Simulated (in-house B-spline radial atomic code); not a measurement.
# Th³⁺: excited configurations, part 2 of 2

Aim: the energies of several excited configurations of Th³⁺ above a reference configuration, each from its own self-consistent run.

Calculated with an in-house B-spline radial atomic code; scalar-relativistic (X2C) CAM-B3LYP, spin-polarised. Aim: the energies of several excited configurations of Th³⁺ above a reference configuration, each from its own self-consistent run.

### 5 Configuration [Rn] 7s1

The run's settings:

```ini
Z = 90
electrons = 87.0
configuration = [Rn] 7s1
hamiltonian = x2c
method = camb3lyp
spin_polarised = True
nucleus = fermi
rms_radius = 5.7848
mass_number = 232
atomic_mass = 232.038053606
speed_of_light = 137.035999084
exact_exchange = averaged over the configuration
```

Result record:

```text
status: converged
scf [iteration, energy, orbital gradient]:
  - [1, -26451.6684094, 1.28]
  - [2, -26455.3350231, 0.133]
  - [3, -26455.6815515, 0.0431]
  - [4, -26455.7189917, 0.0171]
  - [5, -26455.7236378, 0.00432]
  - [6, -26455.7241396, 0.000663]
  - [7, -26455.7241473, 0.000108]
  - [8, -26455.7241476, 4.67e-05]
  - [9, -26455.7241476, 3.36e-06]
  - [10, -26455.7241476, 3.12e-07]
energy [hartree]: {"total": -26455.7241477, "kinetic": 32040.5809377, "nuclear": -67885.0608862, "coulomb": 9855.44700345, "exact_exchange": -94.3419228812, "xc": -372.349279673}
orbitals [hartree, bohr; first row names the columns]:
  - ["name", "occ", "eps", "<r>"]
  - ["1s up", 1.0, -4029.4822, 0.013174]
  - ["1s down", 1.0, -4029.4812, 0.013174]
  - ["2s up", 1.0, -749.04042, 0.058224]
  - ["2s down", 1.0, -749.03984, 0.058224]
  - ["2p up", 3.0, -631.97268, 0.054053]
  - ["2p down", 3.0, -631.97237, 0.054053]
  - ["3s up", 1.0, -189.09919, 0.15206]
  - ["3s down", 1.0, -189.09856, 0.15206]
  - ["3p up", 3.0, -156.14845, 0.1553]
  - ["3p down", 3.0, -156.14807, 0.1553]
  - ["3d up", 5.0, -124.44989, 0.14214]
  - ["3d down", 5.0, -124.44958, 0.14214]
  - ["4s up", 1.0, -48.596819, 0.33167]
  - ["4s down", 1.0, -48.595847, 0.33167]
  - ["4p up", 3.0, -37.714715, 0.35486]
  - ["4p down", 3.0, -37.714075, 0.35486]
  - ["4d up", 5.0, -25.800547, 0.37057]
  - ["4d down", 5.0, -25.799936, 0.37057]
  - ["5s up", 1.0, -11.575217, 0.69896]
  - ["5s down", 1.0, -11.573264, 0.699]
  - ["5p up", 3.0, -8.2123654, 0.78287]
  - ["5p down", 3.0, -8.2108478, 0.78278]
  - ["4f up", 7.0, -13.310642, 0.37039]
  - ["4f down", 7.0, -13.310072, 0.37038]
  - ["5d up", 5.0, -4.4043331, 0.92942]
  - ["5d down", 5.0, -4.4023702, 0.92929]
  - ["6s up", 1.0, -2.7263021, 1.5294]
  - ["6s down", 1.0, -2.7203141, 1.5314]
  - ["6p up", 3.0, -1.8425847, 1.8276]
  - ["6p down", 3.0, -1.8363281, 1.8192]
  - ["7s up", 1.0, -0.9129543, 3.3197]
sum_r [bohr^k]: {"-1": 792.4391, "1": 47.51744, "2": 60.18599}
energy_minus_base [hartree]: 0.100584926
```

It took 2.5 s on 1 thread, shared host.

### 6 [Rn] 6d1

Changes to the settings of step 5:

```diff
@@ -2,3 +2,3 @@
 electrons = 87.0
-configuration = [Rn] 7s1
+configuration = [Rn] 6d1
 hamiltonian = x2c
```

Result record:

```text
status: converged
scf [iteration, energy, orbital gradient]:
  - [1, -26451.6383776, 1.28]
  - [2, -26455.2776429, 0.146]
  - [3, -26455.716472, 0.0437]
  - [4, -26455.7606851, 0.0172]
  - [5, -26455.7654338, 0.00468]
  - [6, -26455.7660869, 0.000791]
  - [7, -26455.7660974, 0.000136]
  - [8, -26455.7660979, 1.51e-05]
  - [9, -26455.7660979, 1.88e-06]
  - [10, -26455.7660979, 2.47e-07]
energy [hartree]: {"total": -26455.7660979, "kinetic": 32040.2472558, "nuclear": -67890.8542359, "coulomb": 9861.55354972, "exact_exchange": -94.284713201, "xc": -372.427954311}
orbitals [hartree, bohr; first row names the columns]:
  - ["name", "occ", "eps", "<r>"]
  - ["1s up", 1.0, -4029.4118, 0.013174]
  - ["1s down", 1.0, -4029.4119, 0.013174]
  - ["2s up", 1.0, -748.96649, 0.058224]
  - ["2s down", 1.0, -748.96561, 0.058224]
  - ["2p up", 3.0, -631.89897, 0.054053]
  - ["2p down", 3.0, -631.89819, 0.054053]
  - ["3s up", 1.0, -189.02556, 0.15206]
  - ["3s down", 1.0, -189.02524, 0.15206]
  - ["3p up", 3.0, -156.07511, 0.1553]
  - ["3p down", 3.0, -156.07475, 0.1553]
  - ["3d up", 5.0, -124.37651, 0.14214]
  - ["3d down", 5.0, -124.3758, 0.14214]
  - ["4s up", 1.0, -48.524046, 0.33167]
  - ["4s down", 1.0, -48.523276, 0.33168]
  - ["4p up", 3.0, -37.642349, 0.35486]
  - ["4p down", 3.0, -37.641604, 0.35486]
  - ["4d up", 5.0, -25.728449, 0.37057]
  - ["4d down", 5.0, -25.727432, 0.37057]
  - ["5s up", 1.0, -11.504255, 0.69904]
  - ["5s down", 1.0, -11.501452, 0.69906]
  - ["5p up", 3.0, -8.142343, 0.78281]
  - ["5p down", 3.0, -8.1395921, 0.78287]
  - ["4f up", 7.0, -13.238477, 0.3704]
  - ["4f down", 7.0, -13.23761, 0.37039]
  - ["5d up", 5.0, -4.3345998, 0.92957]
  - ["5d down", 5.0, -4.3318704, 0.92942]
  - ["6s up", 1.0, -2.662324, 1.5394]
  - ["6s down", 1.0, -2.6514176, 1.5344]
  - ["6p up", 3.0, -1.7927334, 1.8374]
  - ["6p down", 3.0, -1.7716622, 1.8298]
  - ["6d up", 1.0, -0.93529148, 2.5898]
sum_r [bohr^k]: {"-1": 792.5018, "1": 46.86341, "2": 55.85318}
energy_minus_base [hartree]: 0.0586347075
```

It took 2.3 s on 1 thread, shared host.

### 7 Run with [Xe] 4f13 5d10 5f1 6s2 6p6 7d1

Changes to the settings of step 6:

```diff
@@ -2,3 +2,3 @@
 electrons = 87.0
-configuration = [Rn] 6d1
+configuration = [Xe] 4f13 5d10 5f1 6s2 6p6 7d1
 hamiltonian = x2c
```

Result record:

```text
status: converged
scf [iteration, energy, orbital gradient]:
  - [1, -26436.3155371, 1.28]
  - [2, -26441.4408251, 0.23]
  - [3, -26442.821901, 0.065]
  - [4, -26442.9064616, 0.0212]
  - [5, -26442.9155934, 0.00672]
  - [6, -26442.9167358, 0.00146]
  - [7, -26442.9167686, 0.000471]
  - [8, -26442.9167732, 2.57e-05]
  - [9, -26442.9167733, 1.16e-06]
  - [10, -26442.9167733, 2.09e-07]
energy [hartree]: {"total": -26442.9167733, "kinetic": 32029.8545843, "nuclear": -67792.8403836, "coulomb": 9784.67626869, "exact_exchange": -93.4911147293, "xc": -371.116127882}
orbitals [hartree, bohr; first row names the columns]:
  - ["name", "occ", "eps", "<r>"]
  - ["1s up", 1.0, -4030.5213, 0.013174]
  - ["1s down", 1.0, -4030.5213, 0.013174]
  - ["2s up", 1.0, -750.14589, 0.058227]
  - ["2s down", 1.0, -750.14349, 0.058226]
  - ["2p up", 3.0, -633.072, 0.054056]
  - ["2p down", 3.0, -633.0698, 0.054056]
  - ["3s up", 1.0, -190.30609, 0.15206]
  - ["3s down", 1.0, -190.25502, 0.15204]
  - ["3p up", 3.0, -157.35419, 0.1553]
  - ["3p down", 3.0, -157.29891, 0.15527]
  - ["3d up", 5.0, -125.64957, 0.14215]
  - ["3d down", 5.0, -125.60037, 0.14211]
  - ["4s up", 1.0, -49.623518, 0.33081]
  - ["4s down", 1.0, -49.546089, 0.33088]
  - ["4p up", 3.0, -38.698286, 0.35356]
  - ["4p down", 3.0, -38.623179, 0.35367]
  - ["4d up", 5.0, -26.756896, 0.36841]
  - ["4d down", 5.0, -26.675829, 0.3686]
  - ["5s up", 1.0, -12.070037, 0.69176]
  - ["5s down", 1.0, -12.036228, 0.69189]
  - ["5p up", 3.0, -8.6409768, 0.7725]
  - ["5p down", 3.0, -8.607374, 0.77255]
  - ["4f up", 7.0, -14.290514, 0.36592]
  - ["4f down", 6.0, -14.21665, 0.36627]
  - ["5d up", 5.0, -4.7536015, 0.91019]
  - ["5d down", 5.0, -4.7163174, 0.91016]
  - ["5f up", 1.0, -1.3363544, 1.373]
  - ["6s up", 1.0, -2.9043761, 1.5037]
  - ["6s down", 1.0, -2.8764366, 1.5074]
  - ["6p up", 3.0, -1.9903578, 1.7763]
  - ["6p down", 3.0, -1.9676054, 1.7859]
  - ["7d up", 1.0, -0.49601259, 5.2965]
sum_r [bohr^k]: {"-1": 791.4165, "1": 49.83932, "2": 79.33479}
energy_minus_base [hartree]: 12.9079593
```

Wall time 2.7 s (1 thread, shared host).

### 8 Run with [Xe] 4f14 5d9 5f1 6s2 6p6 7s1

Changes to the settings of step 7:

```diff
@@ -2,3 +2,3 @@
 electrons = 87.0
-configuration = [Xe] 4f13 5d10 5f1 6s2 6p6 7d1
+configuration = [Xe] 4f14 5d9 5f1 6s2 6p6 7s1
 hamiltonian = x2c
```

Result record:

```text
status: converged
scf [iteration, energy, orbital gradient]:
  - [1, -26446.59442, 1.28]
  - [2, -26451.505367, 0.205]
  - [3, -26452.390056, 0.0601]
  - [4, -26452.4718362, 0.0191]
  - [5, -26452.4807261, 0.00679]
  - [6, -26452.482056, 0.00117]
  - [7, -26452.4820828, 0.000381]
  - [8, -26452.4820862, 9.68e-05]
  - [9, -26452.4820864, 5.52e-06]
  - [10, -26452.4820864, 5.94e-07]
energy [hartree]: {"total": -26452.4820864, "kinetic": 32037.5050854, "nuclear": -67863.7881812, "coulomb": 9839.85476911, "exact_exchange": -93.9505703394, "xc": -372.103189393}
orbitals [hartree, bohr; first row names the columns]:
  - ["name", "occ", "eps", "<r>"]
  - ["1s up", 1.0, -4029.7233, 0.013174]
  - ["1s down", 1.0, -4029.7222, 0.013174]
  - ["2s up", 1.0, -749.28384, 0.058223]
  - ["2s down", 1.0, -749.27477, 0.058223]
  - ["2p up", 3.0, -632.21684, 0.054052]
  - ["2p down", 3.0, -632.20873, 0.054052]
  - ["3s up", 1.0, -189.31351, 0.15205]
  - ["3s down", 1.0, -189.30551, 0.15205]
  - ["3p up", 3.0, -156.36295, 0.15529]
  - ["3p down", 3.0, -156.35454, 0.15529]
  - ["3d up", 5.0, -124.66876, 0.14213]
  - ["3d down", 5.0, -124.65796, 0.14213]
  - ["4s up", 1.0, -48.801827, 0.33163]
  - ["4s down", 1.0, -48.789551, 0.33165]
  - ["4p up", 3.0, -37.918211, 0.35482]
  - ["4p down", 3.0, -37.907009, 0.35481]
  - ["4d up", 5.0, -26.003835, 0.37049]
  - ["4d down", 5.0, -25.990112, 0.37054]
  - ["5s up", 1.0, -11.759069, 0.69789]
  - ["5s down", 1.0, -11.700736, 0.69702]
  - ["5p up", 3.0, -8.3859257, 0.78061]
  - ["5p down", 3.0, -8.3132804, 0.77966]
  - ["4f up", 7.0, -13.512864, 0.37022]
  - ["4f down", 7.0, -13.498505, 0.37005]
  - ["5d up", 5.0, -4.5586026, 0.92295]
  - ["5d down", 4.0, -4.4912867, 0.92287]
  - ["5f up", 1.0, -1.2129334, 1.416]
  - ["6s up", 1.0, -2.7917669, 1.5125]
  - ["6s down", 1.0, -2.7498488, 1.5216]
  - ["6p up", 3.0, -1.8863148, 1.8028]
  - ["6p down", 3.0, -1.8547687, 1.8061]
  - ["7s up", 1.0, -0.92256133, 3.2887]
sum_r [bohr^k]: {"-1": 792.2037, "1": 47.75096, "2": 60.646}
energy_minus_base [hartree]: 3.3426462
```

It took 2.5 s on 1 thread, shared host.

### 9 The excitation energies

What follows sums up all 2 parts.

| net move | configuration | 2|M_S|+1 | energy above the reference (eV) | largest <r> (bohr) |
| --- | --- | --- | --- | --- |
| 5f → 6d | [Rn] 6d1 | 2 | 1.596 | 2.59 |
| 5f → 7s | [Rn] 7s1 | 2 | 2.737 | 3.32 |
| 5d → 7s | [Xe] 4f14 5d9 5f1 6s2 6p6 7s1 | 4 | 90.958 | 3.29 |
| 5d → 7f | [Xe] 4f14 5d9 5f1 6s2 6p6 7f1 | 4 | 108.67 | 8.12 |
| 4f → 6d | [Xe] 4f13 5d10 5f1 6s2 6p6 6d1 | 4 | 337.44 | 2.53 |
| 4f → 7d | [Xe] 4f13 5d10 5f1 6s2 6p6 7d1 | 4 | 351.24 | 5.30 |

At the bottom stands 5f → 6d (1.596 eV), at the top 4f → 7d (351.24 eV). 4 of them lie more than 60 % above minus the reference's highest level (25.778 eV), in the range where a state can decay by emitting an electron. Two partly filled shells share a symmetry and can mix in the average, which may lower the energy, for: 5d → 7f. The reference has 2|M_S|+1 = 2; 4 of the configurations differ from it in spin. These are spherical averages at the typed spins, not spectroscopic levels.
